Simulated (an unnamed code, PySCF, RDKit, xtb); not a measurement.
# TaN3H6S: which of the isomers drawn lies lowest?, part 2 of 2

Which of a sample of isomers of TaN3H6S is the most stable in the gas at 298.15 K, and what are its properties? The sample is small against all isomers, and the most stable one of this formula need not be in it. One structure proposed beforehand is put among the starts (marked given), to see whether the search confirms or beats it.

xtb, the unnamed code and PySCF; isolated molecules. The steps go on from the part before.

## 11. c371at at CCSD(T)/def2-SVP

input.yaml

```yaml
crystal:
  periodic: [false, false, false]
  atoms:
    - {symbol: N, position_ang: [-1.698597, 0.960420, 0.081665]}
    - {symbol: "N", position_ang: [0.538886, -1.694118, 0.838432]}
    - {symbol: "N", position_ang: [0.925374, 0.353549, -1.462103]}
    - {symbol: S, position_ang: [0.894145, 1.375732, 2.259765]}
    - {symbol: Ta, position_ang: [0.110194, 0.180877, 0.341023]}
    - {symbol: H, position_ang: [-1.863799, 1.781535, -0.501848]}
    - {symbol: H, position_ang: [-2.578443, 0.660815, 0.493280]}
    - {symbol: H, position_ang: [1.434287, -2.130493, 0.615091]}
    - {symbol: H, position_ang: [-0.036774, -2.356451, 1.351542]}
    - {symbol: H, position_ang: [1.716035, 0.951008, -1.692656]}
    - {symbol: H, position_ang: [0.623992, -0.140075, -2.303594]}
basis:
  gaussian:
    orbitals: def2-SVP
magnetization:
  spin_polarized: true
  initial_magnetization: 2
correlation:
  method: ccsd_t
  frozen_orbitals: {H: 0, Ta: 0, "N": 1, S: 5}
scf:
  omitted_lower_state_checks: [cluster_reference]
```

The run is started by

```sh
dft run input.yaml --threads 2 --pin off --max-ram 5220MiB --events-out events.jsonl --progress --plain --runs-dir runs
```

The program printed, shortened:

```text
Warning: RAYON_NUM_THREADS=2 ignored (pool sized by the plan → 2); use --threads N
Functional definition: HF
  name "HF"
[...]
1216 factors; integrals over basis functions are off by at most 1.2e-3 eV
[...]
mean field -16887.48075429 eV, -620.6034709744 hartree, gradient 2.4e-6 eV, S^2 2.010904; 8 other end points of the search recorded, 0 dependent functions left out
8 core orbitals not correlated: weight in the atoms' cores, before any rotation towards them, 1.000 or more for the frozen orbitals, at most 0.000 for the correlated occupied ones
reference -16887.48075429 eV, -620.6034709744 hartree; 21, 19 occupied and 93, 95 virtual orbitals, 1216 factors
second order -24.15599112 eV of doubles, -0.00000000 eV of singles
cycle   1  -24.25205533 eV  change   -9.6e-2 eV  update   1.6e-1
[...]
cycle  14  -25.21796654 eV  change   -5.8e-6 eV  update   4.3e-5
perturbative correction -0.90820123 eV, -0.0333757796 hartree
Total energy: -16913.60692205 eV, -621.5635899309 hartree
Checks for a lower state left out: cluster_reference
```

Wall time 50 s (2 threads of AMD EPYC 9R45 (Zen 5), shared host); peak memory 2 GiB.

## 12. Putting it together

Energies in kcal/mol from c371a; G adds the thermal terms to the CCSD(T)/def2-SVP + MP2/def2-TZVPP - MP2/def2-SVP energy.

| label | SMILES | spin | PBE0-D4/def2-SVP | HF/def2-SVP | MP2/def2-SVP | CCSD(T)/def2-SVP + MP2/def2-TZVPP - MP2/def2-SVP | G | share at equilibrium | T1 |
| --- | --- | --- | --- | --- | --- | --- | --- | --- | --- |
| c371a | [NH2][Ta]([NH2])([NH2])=[S] | singlet | 0.0 | 0.0 | 0.0 | 0.0 | 0.0 | 100.0 % | 0.021 |
| c371at | [NH2][Ta]([NH2])([NH2])[S] ‡ | triplet | 61.7 | 37.3 | 75.9 | 67.3 | 66.6 | < 0.1 % | 0.024 |
| c260 | [N][Ta]([NH2])([NH2])[SH2] ‡ | singlet | 79.1 | 89.7 | 58.2 | 74.3 | 69.1 | < 0.1 % | 0.022 |

‡ marks the bonded skeleton alone, with all bonds drawn single: no Lewis structure was assigned that passes a check against the bond lengths.

Lowest found: c371a, `[NH2][Ta]([NH2])([NH2])=[S]`, a singlet. Bond lengths: N1–Ta5 1.979 Å, N2–Ta5 1.979 Å, N3–Ta5 1.979 Å, S4–Ta5 2.182 Å, N1–H6 1.017 Å, N1–H7 1.017 Å, N2–H8 1.017 Å, N2–H9 1.017 Å, N3–H10 1.017 Å, N3–H11 1.017 Å. Some angles: N1–Ta5–N2 108.7°, N1–Ta5–N3 108.7°, N1–Ta5–S4 110.3°, N2–Ta5–N3 108.7°, N2–Ta5–S4 110.3°, N3–Ta5–S4 110.3°, Ta5–N1–H6 124.7°, Ta5–N1–H7 124.5°, Ta5–N2–H8 124.7°, Ta5–N2–H9 124.5°.

```xyz
11

N    -1.6720    0.7871    0.2459
N     0.3742   -1.6052    0.9006
N     0.9457    0.3677   -1.5729
S     1.3637    1.5903    1.5882
Ta    0.2365    0.2657    0.2714
H    -2.1330    1.3342    0.9691
H    -2.2737    0.7301   -0.5721
H     1.1107   -1.9602    1.5058
H    -0.3758   -2.2897    0.8411
H     1.4924    1.1423   -1.9415
H     0.9966   -0.4196   -2.2149
```

## 13. Density, orbitals and dipole (PBE0/def2-TZVPD)

input.yaml

```yaml
crystal:
  periodic: [false, false, false]
  atoms:
    - {symbol: "N", position_ang: [-1.671995, 0.787104, 0.245939]}
    - {symbol: N, position_ang: [0.374182, -1.605191, 0.900562]}
    - {symbol: "N", position_ang: [0.945690, 0.367708, -1.572913]}
    - {symbol: S, position_ang: [1.363680, 1.590294, 1.588181]}
    - {symbol: Ta, position_ang: [0.236486, 0.265667, 0.271383]}
    - {symbol: H, position_ang: [-2.132954, 1.334237, 0.969092]}
    - {symbol: H, position_ang: [-2.273708, 0.730149, -0.572129]}
    - {symbol: H, position_ang: [1.110707, -1.960231, 1.505772]}
    - {symbol: H, position_ang: [-0.375805, -2.289664, 0.841053]}
    - {symbol: H, position_ang: [1.492446, 1.142310, -1.941471]}
    - {symbol: H, position_ang: [0.996572, -0.419583, -2.214872]}
basis:
  gaussian: {orbitals: def2-TZVPD}
hamiltonian: {xc: {name: PBE0}}
output: {forces: true, orbitals: {seedname: orbitals}}
```

The run is started by

```sh
dft run input.yaml --threads 2 --pin off --max-ram 5220MiB --events-out events.jsonl --progress --plain --runs-dir runs
```

The program printed, shortened:

```text
Warning: RAYON_NUM_THREADS=2 ignored (pool sized by the plan → 2); use --threads N
[... 2 set-up lines as earlier in the session ...]
[...]
1593 factors; their error is unknown
[...]
mean field -16952.91294523 eV, -623.0080596402 hartree, gradient 5.8e-5 eV, S^2 0.000000; 0 other end points of the search recorded, 0 dependent functions left out
[...]
reference -16952.91300512 eV, -623.0080618411 hartree; 28, 28 occupied and 226, 226 virtual orbitals, 1593 factors
Total energy: -16952.91300512 eV, -623.0080618411 hartree
Atom 0 at    -1.671995     0.787104     0.245939 Å, force    -0.325907     0.118876    -0.031520 eV/Å
Atom 1 at     0.374182    -1.605191     0.900562 Å, force    -0.004877    -0.320592     0.135961 eV/Å
Atom 2 at     0.945690     0.367708    -1.572913 Å, force     0.152346    -0.008137    -0.313409 eV/Å
Atom 3 at     1.363680     1.590294     1.588181 Å, force    -0.059921    -0.070471    -0.070087 eV/Å
Atom 4 at     0.236486     0.265667     0.271383 Å, force     0.085518     0.100827     0.100036 eV/Å
Atom 5 at    -2.132954     1.334237     0.969092 Å, force     0.160743    -0.154474    -0.208503 eV/Å
Atom 6 at    -2.273708     0.730149    -0.572129 Å, force     0.182594     0.006802     0.226638 eV/Å
Atom 7 at     1.110707    -1.960231     1.505772 Å, force    -0.215638     0.130268    -0.172615 eV/Å
Atom 8 at    -0.375805    -2.289664     0.841053 Å, force     0.206507     0.204955     0.006495 eV/Å
Atom 9 at     1.492446     1.142310    -1.941471 Å, force    -0.156848    -0.224779     0.134257 eV/Å
Atom 10 at     0.996572    -0.419583    -2.214872 Å, force    -0.024518     0.216725     0.192747 eV/Å
Dipole moment:    -0.494524    -0.581051    -0.577820 e Å
```

It took 5.7 s on 2 threads of AMD EPYC 9R45 (Zen 5), shared host; peak memory 0.86 GiB.

## 14. Electronic excitations (TD-CAM-B3LYP/def2-SVPD)

An in-house driver calls PySCF's response routines at TD-CAM-B3LYP/def2-SVPD; it has no typed input.

The program printed:

```text
coarse grid: 45384 points
cycle   1  E = -622.3506703324  dE = -1.242e+01  |g| = 1.445e+00  |ddm| = 9.390e+00
cycle   2  E = -622.0817025305  dE =  2.690e-01  |g| = 1.634e+00  |ddm| = 4.309e+00
cycle   3  E = -622.8895254196  dE = -8.078e-01  |g| = 2.185e-01  |ddm| = 2.818e+00
cycle   4  E = -622.8998203038  dE = -1.029e-02  |g| = 1.426e-01  |ddm| = 5.813e-01
cycle   5  E = -622.9058696633  dE = -6.049e-03  |g| = 2.666e-02  |ddm| = 2.184e-01
cycle   6  E = -622.9060403337  dE = -1.707e-04  |g| = 9.384e-03  |ddm| = 5.621e-02
cycle   7  E = -622.9060622532  dE = -2.192e-05  |g| = 3.959e-03  |ddm| = 1.375e-02
cycle   8  E = -622.9060672244  dE = -4.971e-06  |g| = 8.017e-04  |ddm| = 5.972e-03
final grid: 92512 points
cycle   9  E = -622.9060285803  dE = -2.654e-07  |g| = 6.574e-04  |ddm| = 3.894e-03
cycle  10  E = -622.9060284330  dE =  1.473e-07  |g| = 1.050e-03  |ddm| = 2.555e-03
cycle  11  E = -622.9060287463  dE = -3.132e-07  |g| = 1.511e-04  |ddm| = 1.619e-03
cycle  12  E = -622.9060287545  dE = -8.208e-09  |g| = 5.688e-05  |ddm| = 2.933e-04
cycle  13  E = -622.9060287573  dE = -2.848e-09  |g| = 2.422e-05  |ddm| = 2.568e-04
cycle  14  E = -622.9060287575  dE = -1.581e-10  |g| = 4.774e-06  |ddm| = 4.276e-05
converged SCF energy = -622.9060287575

Static polarisability (au): isotropic 92.090, principal 85.013 85.018 106.240

Singlet excitations
state   eV       nm        f      main configurations
  1   4.4174    280.7   0.00063   H->L 0.46, H-1->L+1 0.45
  2   4.6209    268.3   0.00143   H-1->L 0.48, H->L+1 0.48
  3   4.6210    268.3   0.00143   H-1->L+1 0.48, H->L 0.48
  4   5.2747    235.1   0.00742   H-2->L 0.74, H->L+3 0.14
  5   5.2754    235.0   0.00739   H-2->L+1 0.74, H-1->L+3 0.14
  6   5.3130    233.4   0.06323   H->L+1 0.35, H-1->L 0.35, H-2->L+3 0.11
  7   5.4004    229.6   0.01984   H->L+3 0.60, H-1->L+3 0.18, H-2->L 0.13
  8   5.4006    229.6   0.01990   H-1->L+3 0.60, H->L+3 0.18, H-2->L+1 0.13

Triplet excitations (Tamm-Dancoff, eV): 3.9295 4.1455 4.1456
```

The roots found:

| excited state | energy (eV) | strength |
| --- | --- | --- |
| 1 | 4.417 | 0.0006 |
| 2 | 4.621 | 0.0014 |
| 3 | 4.621 | 0.0014 |
| 4 | 5.275 | 0.0074 |
| 5 | 5.275 | 0.0074 |
| 6 | 5.313 | 0.0632 |
| 7 | 5.400 | 0.0198 |
| 8 | 5.401 | 0.0199 |

## 15. The cation at the same geometry (PBE0/def2-TZVPD)

Changes to input.yaml since step 13:

```diff
@@ -4,4 +4,4 @@
     - {symbol: "N", position_ang: [-1.671995, 0.787104, 0.245939]}
-    - {symbol: N, position_ang: [0.374182, -1.605191, 0.900562]}
-    - {symbol: "N", position_ang: [0.945690, 0.367708, -1.572913]}
+    - {symbol: "N", position_ang: [0.374182, -1.605191, 0.900562]}
+    - {symbol: N, position_ang: [0.945690, 0.367708, -1.572913]}
     - {symbol: S, position_ang: [1.363680, 1.590294, 1.588181]}
@@ -15,4 +15,9 @@
 basis:
-  gaussian: {orbitals: def2-TZVPD}
-hamiltonian: {xc: {name: PBE0}}
-output: {forces: true, orbitals: {seedname: orbitals}}
+  gaussian:
+    orbitals: def2-TZVPD
+total_charge: 1
+magnetization:
+  spin_polarized: true
+  initial_magnetization: 1
+hamiltonian:
+  xc: {name: PBE0}
```

The run is started by

```sh
dft run input.yaml --threads 2 --pin off --max-ram 5220MiB --events-out events.jsonl --progress --plain --runs-dir runs
```

The program printed, shortened:

```text
Warning: RAYON_NUM_THREADS=2 ignored (pool sized by the plan → 2); use --threads N
[... 2 set-up lines as earlier in the session ...]
[...]
1593 factors; their error is unknown
[...]
mean field -16944.13501773 eV, -622.6854767545 hartree, gradient 3.5e-7 eV, S^2 0.758107; 7 other end points of the search recorded, 0 dependent functions left out
reference -16944.13506603 eV, -622.6854785294 hartree; 28, 27 occupied and 226, 227 virtual orbitals, 1593 factors
Total energy: -16944.13506603 eV, -622.6854785294 hartree
```

It took 2.4 min on 2 threads of AMD EPYC 9R45 (Zen 5), shared host; peak memory 1.4 GiB.

Difference from the parent: 8.78 eV.

## 16. The anion at the same geometry (PBE0/def2-TZVPD)

input.yaml

```yaml
crystal:
  periodic: [false, false, false]
  atoms:
    - {symbol: "N", position_ang: [-1.671995, 0.787104, 0.245939]}
    - {symbol: N, position_ang: [0.374182, -1.605191, 0.900562]}
    - {symbol: "N", position_ang: [0.945690, 0.367708, -1.572913]}
    - {symbol: S, position_ang: [1.363680, 1.590294, 1.588181]}
    - {symbol: Ta, position_ang: [0.236486, 0.265667, 0.271383]}
    - {symbol: H, position_ang: [-2.132954, 1.334237, 0.969092]}
    - {symbol: H, position_ang: [-2.273708, 0.730149, -0.572129]}
    - {symbol: H, position_ang: [1.110707, -1.960231, 1.505772]}
    - {symbol: H, position_ang: [-0.375805, -2.289664, 0.841053]}
    - {symbol: H, position_ang: [1.492446, 1.142310, -1.941471]}
    - {symbol: H, position_ang: [0.996572, -0.419583, -2.214872]}
basis:
  gaussian: {orbitals: def2-TZVPD}
total_charge: -1
magnetization: {spin_polarized: true, initial_magnetization: 1}
hamiltonian: {xc: {name: PBE0}}
scf: {lower_state_search: "off"}
```

The run is started by

```sh
dft run input.yaml --threads 2 --pin off --max-ram 5220MiB --events-out events.jsonl --progress --plain --runs-dir runs
```

The program printed, shortened:

```text
Warning: RAYON_NUM_THREADS=2 ignored (pool sized by the plan → 2); use --threads N
[... 2 set-up lines as earlier in the session ...]
[...]
1593 factors; their error is unknown
[...]
mean field -16952.30226193 eV, -622.9856174429 hartree, gradient 2.1e-6 eV, S^2 0.750482; 0 other end points of the search recorded, 0 dependent functions left out
reference -16952.30231637 eV, -622.9856194434 hartree; 29, 28 occupied and 225, 226 virtual orbitals, 1593 factors
Total energy: -16952.30231637 eV, -622.9856194434 hartree
Checks for a lower state left out: stability, starts, cluster_reference, orbital_swaps, neighbouring_geometries, increment
```

Wall time 13 s (2 threads of AMD EPYC 9R45 (Zen 5), shared host); peak memory 1 GiB.

Parent less the species with the added electron: -0.61 eV. The extra electron isn't bound at this geometry, so the number measures the basis, not the molecule.

## 17. The triplet at the same geometry (PBE0/def2-TZVPD)

input.yaml

```yaml
crystal:
  periodic: [false, false, false]
  atoms:
    - symbol: "N"
      position_ang: [-1.671995, 0.787104, 0.245939]
    - symbol: N
      position_ang: [0.374182, -1.605191, 0.900562]
    - symbol: N
      position_ang: [0.945690, 0.367708, -1.572913]
    - symbol: S
      position_ang: [1.363680, 1.590294, 1.588181]
    - symbol: Ta
      position_ang: [0.236486, 0.265667, 0.271383]
    - symbol: H
      position_ang: [-2.132954, 1.334237, 0.969092]
    - symbol: H
      position_ang: [-2.273708, 0.730149, -0.572129]
    - symbol: H
      position_ang: [1.110707, -1.960231, 1.505772]
    - symbol: H
      position_ang: [-0.375805, -2.289664, 0.841053]
    - symbol: H
      position_ang: [1.492446, 1.142310, -1.941471]
    - symbol: H
      position_ang: [0.996572, -0.419583, -2.214872]
basis:
  gaussian: {orbitals: def2-TZVPD}
hamiltonian: {xc: pbe0}
magnetization: {spin_polarized: true, initial_magnetization: 2}
```

The run is started by

```sh
dft run input.yaml --threads 2 --pin off --max-ram 5220MiB --events-out events.jsonl --progress --plain --runs-dir runs
```

The program printed:

```text
Warning: RAYON_NUM_THREADS=2 ignored (pool sized by the plan → 2); use --threads N
[... 2 set-up lines as earlier in the session ...]
  parameter a = 0.25
  parameter kappa = 0.804
  parameter beta = 0.06672455060314922
  exchange = (1 - a)*pbe_x(kappa = kappa, mu = beta*pi^2/3) + a*exact_x
  correlation = pbe_c(beta = beta)
1593 factors; their error is unknown
mean field evaluation 1: about -16929.4035 eV, gradient 7.2e1 eV
mean field evaluation 2: about -16870.8820 eV, gradient 1.2e2 eV
mean field evaluation 4: about -16948.6910 eV, gradient 7.4e0 eV
mean field evaluation 8: about -16948.9454 eV, gradient 3.0e-1 eV
mean field evaluation 16: about -16948.9963 eV, gradient 2.1e-2 eV
mean field evaluation 32: about -16948.9982 eV, gradient 7.5e-4 eV
mean field evaluation 64: about -16948.9974 eV, gradient 2.0e-2 eV
mean field -16948.99817218 eV, -622.8641943840 hartree, gradient 5.3e-6 eV, S^2 2.007868; 6 other end points of the search recorded, 0 dependent functions left out
reference -16948.99823765 eV, -622.8641967902 hartree; 29, 27 occupied and 225, 227 virtual orbitals, 1593 factors
Total energy: -16948.99823765 eV, -622.8641967902 hartree
```

It took 74 s on 2 threads of AMD EPYC 9R45 (Zen 5), shared host; peak memory 1.4 GiB.

It lies 3.91 eV above the singlet.

## 18. Results

This closing draws on all 2 parts.

| quantity | value |
| --- | --- |
| lowest structure found | [NH2][Ta]([NH2])([NH2])=[S], singlet |
| next finalist | [NH2][Ta]([NH2])([NH2])[S] ‡, triplet, 66.6 kcal/mol higher in G |
| share at equilibrium, among the finalists | 100.0 % |
| funnel | 8 starts, 3 minima at GFN2-xTB, 6 screening runs, 3 relaxed, 3 ranked |
| dipole moment (PBE0/def2-TZVPD) | 4.60 D |
| HOMO energy (PBE0/def2-TZVPD) | -6.93 eV |
| LUMO energy (PBE0/def2-TZVPD) | -0.82 eV |
| HOMO–LUMO gap (PBE0/def2-TZVPD) | 6.12 eV |
| lowest excitation (TD-CAM-B3LYP/def2-SVPD) | 4.42 eV (f = 0.001) |
| lowest triplet excitation, same level, Tamm-Dancoff | 3.93 eV |
| vertical ionisation energy | 8.78 eV |
| vertical electron affinity | -0.61 eV (unbound: the value depends on the basis) |
| vertical triplet less singlet | +3.91 eV |

In words: `[NH2][Ta]([NH2])([NH2])=[S]` comes out lowest. Among the finalists first place is clear (66.6 kcal/mol); structures outside the list aren't covered. PBE0-D4/def2-SVP, HF/def2-SVP and MP2/def2-SVP already put its bonding pattern lowest among the structures in one piece. A large T1 diagnostic among the finalists warns that one reference determinant may not suffice. It concerns: the winner; the finalist [N][Ta]([NH2])([NH2])[SH2] ‡ (singlet). Spin-orbit coupling, which matters for elements this heavy, is left out. The structure proposed beforehand is the winner. The search is not exhaustive (a finite list of starts, one conformer a finalist), so a lower isomer can't be ruled out. Only 1 drawn pattern was tried, so whole families of isomers are missing, and the result ranks this sample alone. The lowest isomer need not be the one that is made and kept in a bottle, which depends on barriers.

‡ marks the bonded skeleton alone, with all bonds drawn single: no Lewis structure was assigned that passes a check against the bond lengths.
